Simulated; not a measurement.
This script for a ladder of methods at one geometry of BFH5SbSi, SMILES F[BH][SbH][SiH3] with the program through its Python package holds a mistake.

Input file `bfh5sbsi.xyz`:
```text
9

F    -1.94420   -1.22090    1.30640
B    -1.48680    0.16750    1.17760
Sb   -0.93790    0.97510   -0.83820
Si    1.16960   -0.54320   -0.92340
H    -1.25650    0.79420    2.13340
H     0.02580    2.29620   -0.10180
H     1.84100   -0.49320    0.36560
H     0.68410   -1.91470   -1.17340
H     1.99340   -0.10730   -1.96320
```

The script, `methods_bfh5sbsi.py`:
```python
import dft as az

BASIS = "def2-SVP"


def main() -> None:
    bfh5sbsi = az.Crystal.molecule_from_extxyz("bfh5sbsi.xyz")

    calculation = bfh5sbsi.basis(gaussian=BASIS)

    methods = ["mp2", "ccsd", "ccsd_t"]
    batch = az.Session.batch([calculation.correlation(m).input() for m in methods])
    reports = sorted(batch.plan().execute().molecular_reports, key=lambda each: each["member"])
    print(f"Hartree-Fock reference {reports[0]['reference_energy_ev'] / 27.211386246:.6f} Ha")
    best = reports[-1]["free_energy_ev"] - reports[-1]["reference_energy_ev"]
    for method, each in zip(methods, reports):
        gained = each["free_energy_ev"] - each["reference_energy_ev"]
        print(f"{method:8s} total {each['free_energy_ev'] / 27.211386246:.6f} Ha  correlation {gained:9.4f} eV  ({100 * gained / best:.1f} % of the last)")


if __name__ == "__main__":
    main()
```

`python methods_bfh5sbsi.py` gives:
```text
Traceback (most recent call last):
  File "methods_bfh5sbsi.py", line 22, in <module>
    main()
    ~~~~^^
  File "methods_bfh5sbsi.py", line 9, in main
    calculation = bfh5sbsi.basis(gaussian=BASIS)
                  ^^^^^^^^^^^^^^
AttributeError: 'Crystal' object has no attribute 'basis'
```

What is wrong, and how is it mended?

The fault: settings are called on the crystal, without .calculation(). Mended:

```diff
--- before
+++ after
@@ -8,3 +8,3 @@
 
-    calculation = bfh5sbsi.basis(gaussian=BASIS)
+    calculation = bfh5sbsi.calculation().basis(gaussian=BASIS)
```

With that change:

```console
$ python methods_bfh5sbsi.py
Hartree-Fock reference -655.041048 Ha
mp2      total -655.532219 Ha  correlation  -13.3654 eV  (88.3 % of the last)
ccsd     total -655.583123 Ha  correlation  -14.7506 eV  (97.4 % of the last)
ccsd_t   total -655.597487 Ha  correlation  -15.1415 eV  (100.0 % of the last)
```

What to keep in mind:
- Total energies depend on the basis set; only differences at equal settings carry meaning.
- The geometry is a force-field or estimated start, not a minimum of this method, and the basis set is short of its limit. A lower total doesn't mark the better method: functionals have no common bound, and MP2 and coupled cluster aren't variational.
- def2 sets replace the cores of elements past krypton by effective core potentials.
- Inner cores stay frozen; a filled d shell under the valence of the heavier atoms is correlated with it.

Of two timed runs behind this (inputs of 9 atoms; 1 unconverged or failed), the shorter lasted 0.5 s of wall time and the longer 29 s, on one thread of Arm Neoverse V1. The hosts were shared, so the times are rough. The program was a development build.
